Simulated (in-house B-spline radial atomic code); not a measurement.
# Np⁸⁴⁺: excited configurations in jj coupling

Wanted: excitation energies of Np⁸⁴⁺ as differences of total energies (ΔSCF).

Program: in-house B-spline radial atomic code version 1. Level of theory: Dirac-Hartree-Fock, average of configuration, Fermi nucleus, basis-set limit. These are calculated values, not measurements, unless marked.

## 1. What is computed

- element: neptunium (Z = 93)
- charge: +84
- electrons: 9
- configuration: 1s2 2s2 2p-2 2p+3
- Hamiltonian: Dirac-Coulomb
- nucleus: Fermi, rms radius 5.744 fm

In configurations, a minus sign after the shell means j = l − 1/2 and a plus sign j = l + 1/2; the count of electrons follows.

Settings, as recorded:

```ini
Z = 93
electrons = 9.0
configuration = 1s2 2s2 2p-2 2p+3
hamiltonian = dirac
method = hf
spin_polarised = False
nucleus = fermi
rms_radius = 5.743554869145866
mass_number = 237
atomic_mass = 237.04817164
speed_of_light = 137.035999084
```

This reference run was done before. Its total energy is -17682.124666 hartree, and its levels are (the highest eight at most):

| orbital | occupation | energy (eV) | <r> (bohr) |
| --- | --- | --- | --- |
| 1s1/2 | 2 | -128891.6 | 0.01342 |
| 2s1/2 | 2 | -31201.4 | 0.05463 |
| 2p1/2 | 2 | -30575.3 | 0.04411 |
| 2p3/2 | 3 | -26362.3 | 0.05393 |

## 2. Configuration 1s2 2s2 2p+4 5d-1

Settings: those of step 1 with these lines changed.

```diff
@@ -2,3 +2,3 @@
 electrons = 9.0
-configuration = 1s2 2s2 2p-2 2p+3
+configuration = 1s2 2s2 2p+4 5d-1
 hamiltonian = dirac
```

From the run's result record (rounded, not every field):

```text
status: converged
iterations: 6
energy [hartree]: {"total": -16551.7409661, "kinetic": 21280.6473159, "nuclear": -38441.2128993, "coulomb": 758.978366852, "exact_exchange": -150.153749488}
breit [hartree]: {"gaunt": 23.61875, "retardation": -1.881068, "frequency_dependence": -0.8816004}
qed [hartree]: {"self_energy": 32.92108, "uehling": -8.446449, "wichmann_kroll": 0.4530492}
total_with_corrections [hartree]: -16505.9253707
orbitals [hartree, bohr; first row names the columns]:
  - ["name", "occ", "eps", "<r>"]
  - ["1s1/2", 2.0, -4766.9996, 0.013402]
  - ["2s1/2", 2.0, -1161.3115, 0.054359]
  - ["2p3/2", 4.0, -984.18709, 0.053542]
  - ["5d3/2", 1.0, -149.54578, 0.38938]
sum_r [bohr^k]: {"-1": 413.495, "1": 0.7390654, "2": 0.1942037}
energy_minus_base [hartree]: 1130.3837
energy_minus_base_with_corrections [hartree]: 1125.51509
```

Run time: 0.19 s. Hardware: 1 thread, shared host.

energy_minus_base is the energy less that of the reference run.

## 3. 1s2 2s2 2p-2 2p+2 5s1

Settings: those of step 2 with these lines changed.

```diff
@@ -2,3 +2,3 @@
 electrons = 9.0
-configuration = 1s2 2s2 2p+4 5d-1
+configuration = 1s2 2s2 2p-2 2p+2 5s1
 hamiltonian = dirac
```

Main fields:

```text
status: converged
iterations: 7
energy [hartree]: {"total": -16874.8620355, "kinetic": 22510.5834585, "nuclear": -40033.7846709, "coulomb": 791.713472182, "exact_exchange": -143.374295226}
breit [hartree]: {"gaunt": 26.45987, "retardation": -1.865121, "frequency_dependence": -0.3912885}
qed [hartree]: {"self_energy": 33.05751, "uehling": -8.660365, "wichmann_kroll": 0.4662237}
total_with_corrections [hartree]: -16825.7653811
orbitals [hartree, bohr; first row names the columns]:
  - ["name", "occ", "eps", "<r>"]
  - ["1s1/2", 2.0, -4754.9079, 0.013414]
  - ["2s1/2", 2.0, -1158.2282, 0.054456]
  - ["2p1/2", 2.0, -1137.7404, 0.043919]
  - ["2p3/2", 2.0, -981.66669, 0.053679]
  - ["5s1/2", 1.0, -161.43644, 0.39337]
sum_r [bohr^k]: {"-1": 430.6224, "1": 0.7243046, "2": 0.1935253}
energy_minus_base [hartree]: 807.26263
energy_minus_base_with_corrections [hartree]: 805.675082
```

Run time: 0.23 s. Hardware: 1 thread, shared host.

## 4. Configuration 1s2 2s2 2p-2 2p+2 5g+1

Settings: those of step 3 with these lines changed.

```diff
@@ -2,3 +2,3 @@
 electrons = 9.0
-configuration = 1s2 2s2 2p-2 2p+2 5s1
+configuration = 1s2 2s2 2p-2 2p+2 5g+1
 hamiltonian = dirac
```

Main fields:

```text
status: converged
iterations: 7
energy [hartree]: {"total": -16858.4891696, "kinetic": 22460.8460835, "nuclear": -39967.7242142, "coulomb": 791.397225732, "exact_exchange": -143.008264561}
breit [hartree]: {"gaunt": 26.35143, "retardation": -1.849187, "frequency_dependence": -0.3931459}
qed [hartree]: {"self_energy": 32.92896, "uehling": -8.627408, "wichmann_kroll": 0.4645558}
total_with_corrections [hartree]: -16809.5841779
orbitals [hartree, bohr; first row names the columns]:
  - ["name", "occ", "eps", "<r>"]
  - ["1s1/2", 2.0, -4755.1319, 0.013414]
  - ["2s1/2", 2.0, -1158.0977, 0.054452]
  - ["2p1/2", 2.0, -1137.713, 0.043911]
  - ["2p3/2", 2.0, -981.5758, 0.053669]
  - ["5g9/2", 1.0, -145.06345, 0.32124]
sum_r [bohr^k]: {"-1": 429.9114, "1": 0.6521316, "2": 0.1321596}
energy_minus_base [hartree]: 823.635496
energy_minus_base_with_corrections [hartree]: 821.856286
```

Wall time 0.3 s (1 thread, shared host).

## 5. Configuration 1s2 2s1 2p-2 2p+3 6f-1

Settings: those of step 4 with these lines changed.

```diff
@@ -2,3 +2,3 @@
 electrons = 9.0
-configuration = 1s2 2s2 2p-2 2p+2 5g+1
+configuration = 1s2 2s1 2p-2 2p+3 6f-1
 hamiltonian = dirac
```

Main fields:

```text
status: converged
iterations: 7
energy [hartree]: {"total": -16637.3816426, "kinetic": 21786.338891, "nuclear": -39066.1317547, "coulomb": 775.984772195, "exact_exchange": -133.573551089}
breit [hartree]: {"gaunt": 26.29648, "retardation": -2.033185, "frequency_dependence": -0.6477575}
qed [hartree]: {"self_energy": 30.90574, "uehling": -8.034022, "wichmann_kroll": 0.4343315}
total_with_corrections [hartree]: -16590.4323282
orbitals [hartree, bohr; first row names the columns]:
  - ["name", "occ", "eps", "<r>"]
  - ["1s1/2", 2.0, -4756.61, 0.013419]
  - ["2s1/2", 1.0, -1160.722, 0.054427]
  - ["2p1/2", 2.0, -1137.7086, 0.043908]
  - ["2p3/2", 3.0, -981.27451, 0.053689]
  - ["6f5/2", 1.0, -101.7876, 0.55421]
sum_r [bohr^k]: {"-1": 420.2056, "1": 0.8843539, "2": 0.3682023}
energy_minus_base [hartree]: 1044.74302
energy_minus_base_with_corrections [hartree]: 1041.00814
```

Wall time 0.33 s (1 thread, shared host).

Radial density 4πr²n(r) and radial functions P(r) = rR(r):

| r (bohr) | 4πr²n | 2s1/2 | 2p3/2 | 6f5/2 |
| --- | --- | --- | --- | --- |
| 0.00123 | 28.11 | 1.3727 | 0.0341 | 0.0000 |
| 0.00181 | 44.74 | 1.7062 | 0.0686 | 0.0000 |
| 0.00267 | 67.80 | 2.0490 | 0.1370 | 0.0000 |
| 0.00393 | 95.20 | 2.3238 | 0.2676 | 0.0000 |
| 0.00580 | 120.5 | 2.3973 | 0.5109 | 0.0002 |
| 0.00854 | 132.1 | 2.0622 | 0.9337 | 0.0007 |
| 0.0126 | 122.5 | 1.0827 | 1.6140 | 0.0025 |
| 0.0185 | 104.4 | -0.6071 | 2.5464 | 0.0094 |
| 0.0273 | 103.4 | -2.7012 | 3.5651 | 0.0338 |
| 0.0402 | 111.0 | -4.1863 | 4.1482 | 0.1110 |
| 0.0593 | 80.10 | -3.9933 | 3.6886 | 0.3178 |
| 0.0874 | 26.47 | -2.2799 | 2.2094 | 0.7144 |
| 0.129 | 3.579 | -0.6582 | 0.7358 | 1.0223 |
| 0.190 | 0.1498 | -0.0735 | 0.1045 | 0.3209 |
| 0.279 | 1.240 | -0.0021 | 0.0043 | -1.1115 |
| 0.412 | 0.005749 | 0.0000 | 0.0000 | -0.0501 |
| 0.606 | 2.899 | 0.0000 | 0.0000 | 1.7022 |
| 0.894 | 0.3127 | 0.0000 | 0.0000 | 0.5591 |
| 1.32 | 0.0003355 | 0.0000 | 0.0000 | 0.0183 |
| 1.94 | 1.801e-09 | 0.0000 | 0.0000 | 0.0000 |

Clear maxima of the radial density (full grid of the record): 0.0085, 0.040, 0.28, 0.61 bohr.

## 6. 1s2 2s1 2p-2 2p+3 5g-1

Settings: those of step 5 with these lines changed.

```diff
@@ -2,3 +2,3 @@
 electrons = 9.0
-configuration = 1s2 2s1 2p-2 2p+3 6f-1
+configuration = 1s2 2s1 2p-2 2p+3 5g-1
 hamiltonian = dirac
```

Main fields:

```text
status: converged
iterations: 7
energy [hartree]: {"total": -16681.2236856, "kinetic": 21829.6867977, "nuclear": -39161.5831521, "coulomb": 784.222880289, "exact_exchange": -133.550211511}
breit [hartree]: {"gaunt": 26.29032, "retardation": -2.03219, "frequency_dependence": -0.6481416}
qed [hartree]: {"self_energy": 30.90571, "uehling": -8.034051, "wichmann_kroll": 0.4343331}
total_with_corrections [hartree]: -16634.27987
orbitals [hartree, bohr; first row names the columns]:
  - ["name", "occ", "eps", "<r>"]
  - ["1s1/2", 2.0, -4755.5843, 0.013419]
  - ["2s1/2", 1.0, -1159.6856, 0.054426]
  - ["2p1/2", 2.0, -1136.6751, 0.043907]
  - ["2p3/2", 3.0, -980.23897, 0.053687]
  - ["5g7/2", 1.0, -145.62964, 0.31912]
sum_r [bohr^k]: {"-1": 421.232, "1": 0.6492611, "2": 0.1306986}
energy_minus_base [hartree]: 1000.90098
energy_minus_base_with_corrections [hartree]: 997.160594
```

It took 0.33 s on 1 thread, shared host.

## 7. 1s2 2s2 2p-1 2p+4

Settings: those of step 6 with these lines changed.

```diff
@@ -2,3 +2,3 @@
 electrons = 9.0
-configuration = 1s2 2s1 2p-2 2p+3 5g-1
+configuration = 1s2 2s2 2p-1 2p+4
 hamiltonian = dirac
```

Main fields:

```text
status: converged
iterations: 7
energy [hartree]: {"total": -17528.6817767, "kinetic": 22734.6305851, "nuclear": -41003.134805, "coulomb": 896.847099963, "exact_exchange": -157.024656656}
breit [hartree]: {"gaunt": 26.87844, "retardation": -2.219792, "frequency_dependence": -0.8598452}
qed [hartree]: {"self_energy": 33.18351, "uehling": -8.529589, "wichmann_kroll": 0.4586437}
total_with_corrections [hartree]: -17479.7392325
orbitals [hartree, bohr; first row names the columns]:
  - ["name", "occ", "eps", "<r>"]
  - ["1s1/2", 2.0, -4742.65, 0.013414]
  - ["2s1/2", 2.0, -1148.2356, 0.054581]
  - ["2p1/2", 1.0, -1126.6598, 0.044022]
  - ["2p3/2", 4.0, -970.10705, 0.053864]
sum_r [bohr^k]: {"-1": 441.0435, "1": 0.3954672, "2": 0.02422027}
energy_minus_base [hartree]: 153.442889
energy_minus_base_with_corrections [hartree]: 151.701231
```

Run time: 0.18 s. Hardware: 1 thread, shared host.

## 8. All configurations in order

| net move | configuration | energy above the reference (eV) | with Breit, QED, recoil (eV) | largest <r> (bohr) |
| --- | --- | --- | --- | --- |
| 2p1/2 → 2p3/2 | 1s2 2s2 2p-1 2p+4 | 4175.39 | 4128.00 | 0.0546 |
| 2p3/2 → 5s | 1s2 2s2 2p-2 2p+2 5s1 | 21966.7 | 21923.5 | 0.393 |
| 2p3/2 → 5g9/2 | 1s2 2s2 2p-2 2p+2 5g+1 | 22412.3 | 22363.8 | 0.321 |
| 2s → 5g7/2 | 1s2 2s1 2p-2 2p+3 5g-1 | 27235.9 | 27134.1 | 0.319 |
| 2s → 6f5/2 | 1s2 2s1 2p-2 2p+3 6f-1 | 28428.9 | 28327.3 | 0.554 |
| 2×2p1/2 → 2p3/2, 5d3/2 | 1s2 2s2 2p+4 5d-1 | 30759.3 | 30626.8 | 0.389 |

What this shows: At the bottom stands 2p1/2 → 2p3/2 (4175.39 eV), at the top 2×2p1/2 → 2p3/2, 5d3/2 (30759.3 eV). Koopmans' estimate of the ionisation threshold is 26362.3 eV; 3 configurations exceed it by over 2 % and could autoionise. These are averages over configurations, without correlation, not spectroscopic levels.
